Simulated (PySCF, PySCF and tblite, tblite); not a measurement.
# C₆H₄O₃S: telling isomers apart by computed NMR, part 3 of 4

PySCF and tblite. Atoms count from 0. Earlier steps stand in the parts before.

## Step 15: Shieldings, isomer C, conformer 2: wB97X-D/pcSseg-1 in dimethylsulfoxide

The job: settings as JSON, then the geometry in Å.

```
{"job": {"xc": "wB97X-D", "basis": "pcSseg-1", "solvent": "dimethylsulfoxide", "kind": "nmr", "pop": false}, "charge": 0, "multiplicity": 1}
O      0.217342    -2.579014    -0.039284
C     -0.126962    -1.404867     0.009633
C     -1.513664    -0.958019     0.190701
C     -1.828775     0.336875     0.235549
C     -0.814544     1.409938     0.107351
O     -1.111480     2.584540     0.148244
C      0.572650     0.960319    -0.072248
S      1.756765     2.240423    -0.219635
C      0.893403    -0.357540    -0.118313
O      2.159415    -0.799125    -0.283098
H     -2.255503    -1.738261     0.284460
H     -2.845436     0.677806     0.368187
H      2.786169     1.401618    -0.353240
H      2.109941    -1.775166    -0.280473
```

Standard output:

```text
coarse grid: 13880 points
cycle   1  E = -854.2642991040  dE =  2.435e+00  |g| = 1.251e+00  |ddm| = 4.051e+00
cycle   2  E = -853.8978455259  dE =  3.665e-01  |g| = 1.946e+00  |ddm| = 3.060e+00
cycle   3  E = -854.5740615316  dE = -6.762e-01  |g| = 9.186e-02  |ddm| = 1.999e+00
cycle   4  E = -854.5755051218  dE = -1.444e-03  |g| = 6.573e-02  |ddm| = 1.318e-01
cycle   5  E = -854.5762780851  dE = -7.730e-04  |g| = 1.583e-02  |ddm| = 6.970e-02
cycle   6  E = -854.5763399477  dE = -6.186e-05  |g| = 5.422e-03  |ddm| = 2.522e-02
cycle   7  E = -854.5763484809  dE = -8.533e-06  |g| = 2.252e-03  |ddm| = 1.032e-02
final grid: 134112 points
cycle   8  E = -854.6669341960  dE = -1.743e-04  |g| = 4.524e-03  |ddm| = 5.388e-02
cycle   9  E = -854.6669366785  dE = -2.483e-06  |g| = 3.719e-03  |ddm| = 8.590e-03
cycle  10  E = -854.6669391216  dE = -2.443e-06  |g| = 1.204e-03  |ddm| = 4.783e-03
cycle  11  E = -854.6669394443  dE = -3.227e-07  |g| = 4.811e-04  |ddm| = 1.255e-03
cycle  12  E = -854.6669394970  dE = -5.274e-08  |g| = 1.249e-04  |ddm| = 8.549e-04
cycle  13  E = -854.6669395046  dE = -7.610e-09  |g| = 4.944e-05  |ddm| = 2.813e-04
cycle  14  E = -854.6669395064  dE = -1.791e-09  |g| = 2.691e-05  |ddm| = 1.616e-04
cycle  15  E = -854.6669395068  dE = -4.161e-10  |g| = 1.077e-05  |ddm| = 4.633e-05
converged SCF energy = -854.6669395068

GIAO shielding tensors (ppm)
atom      isotropic    diamagn.    paramagn.     s11        s22        s33       span
  0 O     -269.188     402.479    -671.668   -854.959   -345.429    392.823   1247.783
  1 C       -2.796     250.960    -253.756    -91.287    -27.653    110.551    201.838
  2 C       45.725     256.467    -210.742    -68.301     61.306    144.171    212.472
  3 C       39.202     257.232    -218.030    -77.662     57.508    137.759    215.421
  4 C       -4.845     245.360    -250.205    -88.174    -36.085    109.725    197.899
  5 O     -306.680     399.313    -705.993   -928.523   -352.277    360.758   1289.281
  6 C       60.693     264.274    -203.582     -8.029     62.466    127.641    135.671
  7 S      587.514    1054.750    -467.237    399.559    628.548    734.435    334.876
  8 C       30.249     252.615    -222.366    -59.112     34.566    115.294    174.406
  9 O      216.461     390.943    -174.482    146.791    194.950    307.643    160.852
 10 H       24.705      29.224      -4.519     23.155     23.342     27.618      4.463
 11 H       24.714      29.298      -4.584     23.013     23.308     27.820      4.807
 12 H       27.145      28.675      -1.530     18.692     27.636     35.107     16.415
 13 H       24.063      32.396      -8.332     14.099     22.631     35.459     21.359
```

Wall time 2 min (1 thread of Intel Xeon at 2.50GHz, shared host); peak memory 1.1 GiB.

This run: HOMO -8.47 eV, LUMO -2.07 eV; dipole 3.43 D.

## Step 16: Single-point energy, isomer C, conformer 2: PBE0/def2-SVP in dimethylsulfoxide

The job, as its differences from that of step 15:

```diff
@@ -1,2 +1,2 @@
-{"job": {"xc": "wB97X-D", "basis": "pcSseg-1", "solvent": "dimethylsulfoxide", "kind": "nmr", "pop": false}, "charge": 0, "multiplicity": 1}
+{"job": {"xc": "PBE0", "basis": "def2-SVP", "solvent": "dimethylsulfoxide", "kind": "sp"}, "charge": 0, "multiplicity": 1}
 O      0.217342    -2.579014    -0.039284
```

Standard output:

```text
coarse grid: 13880 points
cycle   1  E = -853.4302345026  dE =  2.047e+00  |g| = 1.110e+00  |ddm| = 4.992e+00
cycle   2  E = -852.6668351283  dE =  7.634e-01  |g| = 2.254e+00  |ddm| = 4.614e+00
cycle   3  E = -853.6676904343  dE = -1.001e+00  |g| = 1.680e-01  |ddm| = 3.480e+00
cycle   4  E = -853.6726589130  dE = -4.968e-03  |g| = 9.618e-02  |ddm| = 2.921e-01
cycle   5  E = -853.6745355823  dE = -1.877e-03  |g| = 2.590e-02  |ddm| = 1.275e-01
cycle   6  E = -853.6746722292  dE = -1.366e-04  |g| = 9.585e-03  |ddm| = 3.788e-02
cycle   7  E = -853.6746908745  dE = -1.865e-05  |g| = 2.963e-03  |ddm| = 1.313e-02
cycle   8  E = -853.6746924418  dE = -1.567e-06  |g| = 9.356e-04  |ddm| = 4.167e-03
final grid: 134112 points
cycle   9  E = -853.7921056471  dE =  4.294e-08  |g| = 1.547e-02  |ddm| = 5.037e-02
cycle  10  E = -853.7919652433  dE =  1.404e-04  |g| = 3.062e-02  |ddm| = 4.898e-02
cycle  11  E = -853.7921548615  dE = -1.896e-04  |g| = 1.917e-03  |ddm| = 3.430e-02
cycle  12  E = -853.7921556924  dE = -8.309e-07  |g| = 3.394e-04  |ddm| = 2.861e-03
cycle  13  E = -853.7921557134  dE = -2.100e-08  |g| = 1.230e-04  |ddm| = 4.608e-04
cycle  14  E = -853.7921557164  dE = -3.019e-09  |g| = 4.991e-05  |ddm| = 1.818e-04
cycle  15  E = -853.7921557169  dE = -4.525e-10  |g| = 1.911e-05  |ddm| = 7.257e-05
converged SCF energy = -853.7921557169
```

Wall time 34 s (1 thread of Intel Xeon at 2.50GHz, shared host); peak memory 0.66 GiB.

In short: HOMO -6.52 eV, LUMO -3.55 eV; dipole 3.09 D.

## Step 17: The ensemble, isomer C: properties at wB97X-D/pcSseg-1 in dimethylsulfoxide

The job: settings as JSON, then the geometry in Å.

```
{"job": {"study": "conf", "smiles": "O=C1C=CC(=O)C(S)=C1O", "search": {"seed": 9188, "n_embed": 90, "ff_keep": 18, "window": 2.5, "nmax": 4, "temps": [250, 298.15, 350], "t_ref": 298.15, "order": 0.0005}, "level": {"nmr": {"xc": "wB97X-D", "basis": "pcSseg-1", "solvent": "dimethylsulfoxide"}, "sp": {"xc": "PBE0", "basis": "def2-SVP", "solvent": "dimethylsulfoxide"}}, "kind": "conf"}, "charge": 0, "multiplicity": 1}
O     -1.110294     2.470383    -0.351186
C     -0.784369     1.308208    -0.147000
C     -1.719284     0.259064     0.285771
C     -1.312291    -0.993105     0.493862
C      0.092262    -1.413414     0.307122
O      0.450605    -2.560438     0.499989
C      1.029541    -0.368849    -0.123745
S      2.691755    -0.857948    -0.344870
C      0.615610     0.908931    -0.337088
O      1.452001     1.881533    -0.731854
H     -2.746821     0.563678     0.423291
H     -1.987481    -1.774544     0.811748
H      2.406196    -2.121797     0.006339
H      0.921892     2.697825    -0.814547
```

Standard output:

```text
conformer  sym    E(xTB)   E(DFT)   G(298.15 K)  weight  dipole/D
    1     Cs      0.000    0.000    0.000   0.8000    2.836
    2     Cs      1.751    1.041    0.821   0.2000    3.092

mean shielding (ppm) by class
class atoms           250 K   298.15 K      350 K
  0 O  0           -274.847   -274.528   -274.233
  1 C  1             -3.324     -3.294     -3.266
  2 C  2             45.103     45.138      45.17
  3 C  3             39.868     39.831     39.796
  4 C  4             -3.467     -3.545     -3.617
  5 O  5           -293.202   -293.962   -294.665
  6 C  6             62.649     62.539     62.437
  7 S  7            605.489    604.476    603.539
  8 C  8             29.903     29.923     29.941
  9 O  9            215.692    215.736    215.776
 10 H  10            24.704     24.704     24.704
 11 H  11            24.599     24.606     24.612
 12 H  12            25.967     26.034     26.095
 13 H  13            24.131     24.127     24.124
```

Wall time 5.4 min (1 thread of Intel Xeon at 2.50GHz, shared host). This counts the runs that the step sums up.

The search (ETKDG and KDG, MMFF94s, GFN2-xTB) embedded 90 structures, kept 3 distinct ones after the force field and 3 after xTB; 2 were carried on (window 2.5 kcal/mol at the search's own energies). Energies: PBE0/def2-SVP in dimethylsulfoxide with D3(BJ).

The conformers at 298 K:

| no. | group | mirror pair | ΔE xTB | ΔE DFT | ΔG | weight (%) | μ (D) | C4–C6–S7–H12 (°) | C1–C8–O9–H13 (°) | A, B, C (GHz) |
| --- | --- | --- | --- | --- | --- | --- | --- | --- | --- | --- |
| 1 | Cs | no | 0.00 | 0.00 | 0.00 | 80.0 | 2.84 | 0 | 0 | 1.73, 1.11, 0.68 |
| 2 | Cs | no | 1.75 | 1.04 | 0.82 | 20.0 | 3.09 | 180 | 0 | 1.71, 1.12, 0.68 |

Energies in kcal/mol. ΔG holds xTB vibrations and rotation, symmetry numbers and mirror pairs.

Weights (%) by temperature:

| no. | 250 K | 298 K | 350 K |
| --- | --- | --- | --- |
| 1 | 84.8 | 80.0 | 75.6 |
| 2 | 15.2 | 20.0 | 24.4 |

Other ways of weighting, at the same temperature:

| scheme | 1 | 2 | mean μ (D) |
| --- | --- | --- | --- |
| DFT free energy | 80 | 20 | 2.89 |
| DFT energy, symmetry counted | 85 | 15 | 2.87 |
| DFT energy alone | 85 | 15 | 2.87 |
| xTB energy, symmetry counted | 95 | 5 | 2.85 |
| xTB free energy | 93 | 7 | 2.85 |
| lowest conformer only | 100 | 0 | 2.84 |
| equal weights | 50 | 50 | 2.96 |
| conformers found from three starts alone | 0 | 100 | 3.09 |

Shifts against references run at the same level (13C TMS 188.0, 1H TMS 31.81 ppm of shielding), by class of atoms, at 298 K:

| atoms | environment | no. 1 | no. 2 | average |
| --- | --- | --- | --- | --- |
| C4 | ketone carbonyl carbon | 191.2 | 192.8 | 191.5 |
| C1 | ketone carbonyl carbon | 191.4 | 190.8 | 191.3 |
| C8 | alkene carbon bearing oxygen | 158.2 | 157.7 | 158.1 |
| C3 | β carbon of a C=C–C=O unit | 148.0 | 148.8 | 148.2 |
| C2 | β carbon of a C=C–C=O unit | 143.0 | 142.3 | 142.9 |
| C6 | β carbon of a C=C–C=O unit | 125.0 | 127.3 | 125.5 |
| H13 | hydrogen on an enol oxygen | 7.66 | 7.74 | 7.68 |
| H11 | hydrogen on a β carbon of a C=C–C=O unit | 7.23 | 7.09 | 7.20 |
| H10 | hydrogen on a β carbon of a C=C–C=O unit | 7.10 | 7.10 | 7.10 |
| H12 | hydrogen on a thiol sulfur | 6.05 | 4.66 | 5.77 |
| O5 | ketone oxygen | -290.8 (σ) | -306.7 (σ) | -294.0 (σ) |
| O0 | ketone oxygen | -275.9 (σ) | -269.2 (σ) | -274.5 (σ) |
| O9 | enol oxygen | 215.6 (σ) | 216.5 (σ) | 215.7 (σ) |
| S7 | thiol sulfur | 609 (σ) | 588 (σ) | 604 (σ) |

Effective distances for nuclear Overhauser effects, ⟨r⁻⁶⟩^(−1/6) over all pairs of two classes (Å): H10···H11 2.49; H12···H13 4.09.

## Step 18: Shieldings, isomer B, conformer 1: KT2/pcSseg-1 in dimethylsulfoxide

The job: settings as JSON, then the geometry in Å.

```
{"job": {"xc": "KT2", "basis": "pcSseg-1", "solvent": "dimethylsulfoxide", "kind": "nmr", "pop": false}, "charge": 0, "multiplicity": 1}
O     -0.631424     2.974284    -0.392838
C     -0.358135     1.802183    -0.238496
C      1.032278     1.325751    -0.174185
C      1.312789     0.022982    -0.003243
O      2.548642    -0.481284     0.064281
C      0.240156    -1.006300     0.130235
O      0.554496    -2.169677     0.282513
C     -1.160228    -0.532951     0.067184
S     -2.404087    -1.731002     0.223643
C     -1.416345     0.780819    -0.105471
H      1.815157     2.068000    -0.270417
H      2.472528    -1.449647     0.190794
H     -1.573691    -2.757761     0.359164
H     -2.432815     1.154131    -0.155331
```

Standard output:

```text
coarse grid: 13880 points
cycle   1  E = -864.9017748141  dE =  1.979e+00  |g| = 1.320e+00  |ddm| = 4.113e+00
cycle   2  E = -862.1591630393  dE =  2.743e+00  |g| = 3.357e+00  |ddm| = 5.253e+00
cycle   3  E = -864.9980254056  dE = -2.839e+00  |g| = 9.684e-01  |ddm| = 4.561e+00
cycle   4  E = -865.2101246009  dE = -2.121e-01  |g| = 3.031e-01  |ddm| = 1.329e+00
cycle   5  E = -865.2082733800  dE =  1.851e-03  |g| = 2.892e-01  |ddm| = 5.622e-01
cycle   6  E = -865.2296321095  dE = -2.136e-02  |g| = 5.477e-02  |ddm| = 3.409e-01
cycle   7  E = -865.2303874074  dE = -7.553e-04  |g| = 2.333e-02  |ddm| = 8.894e-02
cycle   8  E = -865.2305071285  dE = -1.197e-04  |g| = 1.062e-02  |ddm| = 3.181e-02
cycle   9  E = -865.2305336857  dE = -2.656e-05  |g| = 2.345e-03  |ddm| = 1.107e-02
cycle  10  E = -865.2305347696  dE = -1.084e-06  |g| = 1.012e-03  |ddm| = 2.530e-03
final grid: 134112 points
cycle  11  E = -865.3753305127  dE = -3.268e-04  |g| = 1.976e-02  |ddm| = 1.071e-01
cycle  12  E = -865.3751179680  dE =  2.125e-04  |g| = 3.245e-02  |ddm| = 5.936e-02
cycle  13  E = -865.3754017990  dE = -2.838e-04  |g| = 9.298e-03  |ddm| = 4.719e-02
cycle  14  E = -865.3754207775  dE = -1.898e-05  |g| = 2.440e-03  |ddm| = 1.212e-02
cycle  15  E = -865.3754220421  dE = -1.265e-06  |g| = 9.990e-04  |ddm| = 3.713e-03
cycle  16  E = -865.3754222467  dE = -2.047e-07  |g| = 3.870e-04  |ddm| = 1.426e-03
cycle  17  E = -865.3754222858  dE = -3.906e-08  |g| = 1.035e-04  |ddm| = 5.259e-04
cycle  18  E = -865.3754222882  dE = -2.402e-09  |g| = 4.464e-05  |ddm| = 1.450e-04
cycle  19  E = -865.3754222885  dE = -2.817e-10  |g| = 2.296e-05  |ddm| = 5.606e-05
converged SCF energy = -865.3754222885

GIAO shielding tensors (ppm)
atom      isotropic    diamagn.    paramagn.     s11        s22        s33       span
  0 O     -294.905     403.795    -698.700   -916.980   -292.900    325.164   1242.144
  1 C       10.828     249.808    -238.979    -59.328    -18.438    110.251    169.579
  2 C       82.148     255.038    -172.891     18.693     96.087    131.662    112.970
  3 C       32.999     257.160    -224.160    -47.487     32.276    114.208    161.695
  4 O      194.520     387.466    -192.946    112.462    180.317    290.782    178.319
  5 C       15.013     251.993    -236.979    -64.494      5.422    104.111    168.605
  6 O     -196.575     400.329    -596.905   -695.427   -287.506    393.208   1088.634
  7 C       43.771     266.732    -222.961    -34.366     35.201    130.479    164.845
  8 S      569.408    1057.301    -487.893    362.960    641.088    704.176    341.215
  9 C       60.468     251.153    -190.685    -28.463     82.281    127.587    156.050
 10 H       25.707      29.511      -3.804     23.392     25.275     28.454      5.062
 11 H       23.847      32.662      -8.816     14.805     24.235     32.500     17.694
 12 H       25.927      29.451      -3.524     17.911     25.342     34.530     16.619
 13 H       24.972      30.949      -5.977     22.512     22.846     29.557      7.045
```

Run time: 73 s. Hardware: 1 thread of Intel Xeon at 2.50GHz, shared host; peak memory 0.82 GiB.

In short: HOMO -6.03 eV, LUMO -4.36 eV; dipole 3.96 D.

## Step 19: Single-point energy, isomer B, conformer 1: LC-wPBE/6-31+G* in dimethylsulfoxide

The job, as its differences from that of step 18:

```diff
@@ -1,2 +1,2 @@
-{"job": {"xc": "KT2", "basis": "pcSseg-1", "solvent": "dimethylsulfoxide", "kind": "nmr", "pop": false}, "charge": 0, "multiplicity": 1}
+{"job": {"xc": "LC-wPBE", "basis": "6-31+G*", "solvent": "dimethylsulfoxide", "kind": "sp"}, "charge": 0, "multiplicity": 1}
 O     -0.631424     2.974284    -0.392838
```

Standard output:

```text
coarse grid: 13880 points
cycle   1  E = -854.2461230119  dE =  2.672e+00  |g| = 1.234e+00  |ddm| = 1.225e+01
cycle   2  E = -854.0311807601  dE =  2.149e-01  |g| = 1.728e+00  |ddm| = 7.941e+00
cycle   3  E = -854.5765591897  dE = -5.454e-01  |g| = 9.215e-02  |ddm| = 4.676e+00
cycle   4  E = -854.5787350886  dE = -2.176e-03  |g| = 6.241e-02  |ddm| = 1.054e+00
cycle   5  E = -854.5796340981  dE = -8.990e-04  |g| = 1.597e-02  |ddm| = 3.483e-01
cycle   6  E = -854.5797476639  dE = -1.136e-04  |g| = 6.181e-03  |ddm| = 1.403e-01
cycle   7  E = -854.5797699032  dE = -2.224e-05  |g| = 2.552e-03  |ddm| = 4.990e-02
cycle   8  E = -854.5797754966  dE = -5.593e-06  |g| = 1.028e-03  |ddm| = 2.706e-02
final grid: 134112 points
cycle   9  E = -854.4480552742  dE = -5.316e-05  |g| = 4.784e-03  |ddm| = 2.812e-01
cycle  10  E = -854.4480574534  dE = -2.179e-06  |g| = 4.575e-03  |ddm| = 4.443e-02
cycle  11  E = -854.4480617987  dE = -4.345e-06  |g| = 9.777e-04  |ddm| = 1.792e-02
cycle  12  E = -854.4480620320  dE = -2.333e-07  |g| = 2.873e-04  |ddm| = 5.217e-03
cycle  13  E = -854.4480620318  dE =  2.231e-10  |g| = 6.674e-05  |ddm| = 2.695e-03
cycle  14  E = -854.4480620350  dE = -3.267e-09  |g| = 3.230e-05  |ddm| = 6.072e-04
cycle  15  E = -854.4480620363  dE = -1.295e-09  |g| = 1.354e-05  |ddm| = 4.787e-04
cycle  16  E = -854.4480620365  dE = -1.767e-10  |g| = 5.796e-06  |ddm| = 1.913e-04
converged SCF energy = -854.4480620365
```

Run time: 55 s. Hardware: 1 thread of Intel Xeon at 2.50GHz, shared host; peak memory 0.79 GiB.

In short: HOMO -9.59 eV, LUMO -1.63 eV; dipole 3.82 D.

## Step 20: Shieldings, isomer B, conformer 2: KT2/pcSseg-1 in dimethylsulfoxide

The job: settings as JSON, then the geometry in Å.

```
{"job": {"xc": "KT2", "basis": "pcSseg-1", "solvent": "dimethylsulfoxide", "kind": "nmr", "pop": false}, "charge": 0, "multiplicity": 1}
O     -0.003556     2.836525    -0.716094
C     -0.073283     1.662836    -0.416933
C     -1.353629     0.982983    -0.185875
C     -1.397962    -0.319073     0.143529
O     -2.520760    -1.004838     0.368505
C     -0.161568    -1.149788     0.294304
O     -0.277361    -2.317425     0.592257
C      1.130627    -0.463093     0.062367
S      2.508852    -1.499102     0.260061
C      1.149837     0.842977    -0.267112
H     -2.255169     1.573743    -0.292158
H     -2.265742    -1.926467     0.587916
H      3.437781    -0.590096    -0.010285
H      2.081254     1.370345    -0.442649
```

Standard output:

```text
coarse grid: 13880 points
cycle   1  E = -864.8985855883  dE =  1.982e+00  |g| = 1.322e+00  |ddm| = 4.132e+00
cycle   2  E = -862.1394107574  dE =  2.759e+00  |g| = 3.371e+00  |ddm| = 5.620e+00
cycle   3  E = -865.0021757033  dE = -2.863e+00  |g| = 9.540e-01  |ddm| = 4.777e+00
cycle   4  E = -865.2081702887  dE = -2.060e-01  |g| = 3.004e-01  |ddm| = 1.381e+00
cycle   5  E = -865.2061935864  dE =  1.977e-03  |g| = 2.873e-01  |ddm| = 5.746e-01
cycle   6  E = -865.2272346465  dE = -2.104e-02  |g| = 5.422e-02  |ddm| = 3.447e-01
cycle   7  E = -865.2279794949  dE = -7.448e-04  |g| = 2.301e-02  |ddm| = 8.760e-02
cycle   8  E = -865.2280953263  dE = -1.158e-04  |g| = 1.048e-02  |ddm| = 3.117e-02
cycle   9  E = -865.2281212974  dE = -2.597e-05  |g| = 2.278e-03  |ddm| = 1.118e-02
cycle  10  E = -865.2281223373  dE = -1.040e-06  |g| = 9.737e-04  |ddm| = 2.619e-03
final grid: 134112 points
cycle  11  E = -865.3732490139  dE = -3.309e-04  |g| = 2.023e-02  |ddm| = 1.021e-01
cycle  12  E = -865.3730489262  dE =  2.001e-04  |g| = 3.199e-02  |ddm| = 6.155e-02
cycle  13  E = -865.3733215737  dE = -2.726e-04  |g| = 9.711e-03  |ddm| = 4.776e-02
cycle  14  E = -865.3733431581  dE = -2.158e-05  |g| = 2.326e-03  |ddm| = 1.245e-02
cycle  15  E = -865.3733443140  dE = -1.156e-06  |g| = 9.034e-04  |ddm| = 3.407e-03
cycle  16  E = -865.3733444779  dE = -1.639e-07  |g| = 3.196e-04  |ddm| = 1.205e-03
cycle  17  E = -865.3733445024  dE = -2.455e-08  |g| = 1.115e-04  |ddm| = 4.716e-04
cycle  18  E = -865.3733445055  dE = -3.092e-09  |g| = 4.465e-05  |ddm| = 1.715e-04
cycle  19  E = -865.3733445059  dE = -3.145e-10  |g| = 2.317e-05  |ddm| = 6.332e-05
converged SCF energy = -865.3733445059

GIAO shielding tensors (ppm)
atom      isotropic    diamagn.    paramagn.     s11        s22        s33       span
  0 O     -288.119     403.987    -692.106   -898.162   -287.847    321.652   1219.814
  1 C       11.057     249.827    -238.770    -58.616    -16.803    108.590    167.206
  2 C       83.611     255.285    -171.674     21.014     95.596    134.222    113.208
  3 C       32.937     258.738    -225.801    -47.774     31.099    115.485    163.260
  4 O      196.733     386.905    -190.172    111.963    176.487    301.750    189.787
  5 C       12.987     249.667    -236.681    -63.189      0.604    101.544    164.733
  6 O     -192.691     397.821    -590.512   -680.160   -289.666    391.754   1071.914
  7 C       43.043     268.036    -224.993    -37.327     38.684    127.774    165.101
  8 S      526.523    1057.347    -530.824    377.556    484.519    717.495    339.939
  9 C       57.119     252.745    -195.626    -27.453     84.701    114.109    141.562
 10 H       25.732      29.498      -3.766     23.432     25.397     28.369      4.937
 11 H       23.762      32.390      -8.627     14.738     24.163     32.385     17.647
 12 H       27.316      28.431      -1.115     21.655     25.268     35.026     13.370
 13 H       24.997      32.437      -7.439     22.600     22.914     29.478      6.877
```

It took 78 s on 1 thread of Intel Xeon at 2.50GHz, shared host; peak memory 0.82 GiB.

This run: HOMO -6.04 eV, LUMO -4.32 eV; dipole 2.75 D.

## Step 21: Single-point energy, isomer B, conformer 2: LC-wPBE/6-31+G* in dimethylsulfoxide

The job, as its differences from that of step 20:

```diff
@@ -1,2 +1,2 @@
-{"job": {"xc": "KT2", "basis": "pcSseg-1", "solvent": "dimethylsulfoxide", "kind": "nmr", "pop": false}, "charge": 0, "multiplicity": 1}
+{"job": {"xc": "LC-wPBE", "basis": "6-31+G*", "solvent": "dimethylsulfoxide", "kind": "sp"}, "charge": 0, "multiplicity": 1}
 O     -0.003556     2.836525    -0.716094
```

Standard output:

```text
coarse grid: 13880 points
cycle   1  E = -854.2458272468  dE =  2.668e+00  |g| = 1.232e+00  |ddm| = 1.191e+01
cycle   2  E = -854.0332473711  dE =  2.126e-01  |g| = 1.724e+00  |ddm| = 8.960e+00
cycle   3  E = -854.5757660262  dE = -5.425e-01  |g| = 9.080e-02  |ddm| = 5.383e+00
cycle   4  E = -854.5779111212  dE = -2.145e-03  |g| = 6.101e-02  |ddm| = 1.128e+00
cycle   5  E = -854.5787584516  dE = -8.473e-04  |g| = 1.613e-02  |ddm| = 3.314e-01
cycle   6  E = -854.5788713295  dE = -1.129e-04  |g| = 6.147e-03  |ddm| = 1.212e-01
cycle   7  E = -854.5788912473  dE = -1.992e-05  |g| = 2.487e-03  |ddm| = 4.776e-02
cycle   8  E = -854.5788976619  dE = -6.415e-06  |g| = 1.001e-03  |ddm| = 2.523e-02
final grid: 134112 points
cycle   9  E = -854.4478653774  dE = -5.130e-05  |g| = 4.749e-03  |ddm| = 2.733e-01
cycle  10  E = -854.4478670462  dE = -1.669e-06  |g| = 4.661e-03  |ddm| = 3.830e-02
cycle  11  E = -854.4478719524  dE = -4.906e-06  |g| = 9.370e-04  |ddm| = 1.933e-02
cycle  12  E = -854.4478719266  dE =  2.582e-08  |g| = 2.893e-04  |ddm| = 6.517e-03
cycle  13  E = -854.4478719742  dE = -4.763e-08  |g| = 7.319e-05  |ddm| = 2.955e-03
cycle  14  E = -854.4478719782  dE = -3.959e-09  |g| = 3.916e-05  |ddm| = 7.534e-04
cycle  15  E = -854.4478719797  dE = -1.507e-09  |g| = 1.629e-05  |ddm| = 5.720e-04
cycle  16  E = -854.4478719799  dE = -2.201e-10  |g| = 6.784e-06  |ddm| = 1.867e-04
converged SCF energy = -854.4478719799
```

It took 61 s on 1 thread of Intel Xeon at 2.50GHz, shared host; peak memory 0.79 GiB.

Key values: HOMO -9.62 eV, LUMO -1.59 eV; dipole 2.56 D.

[end of part 3 of 4]
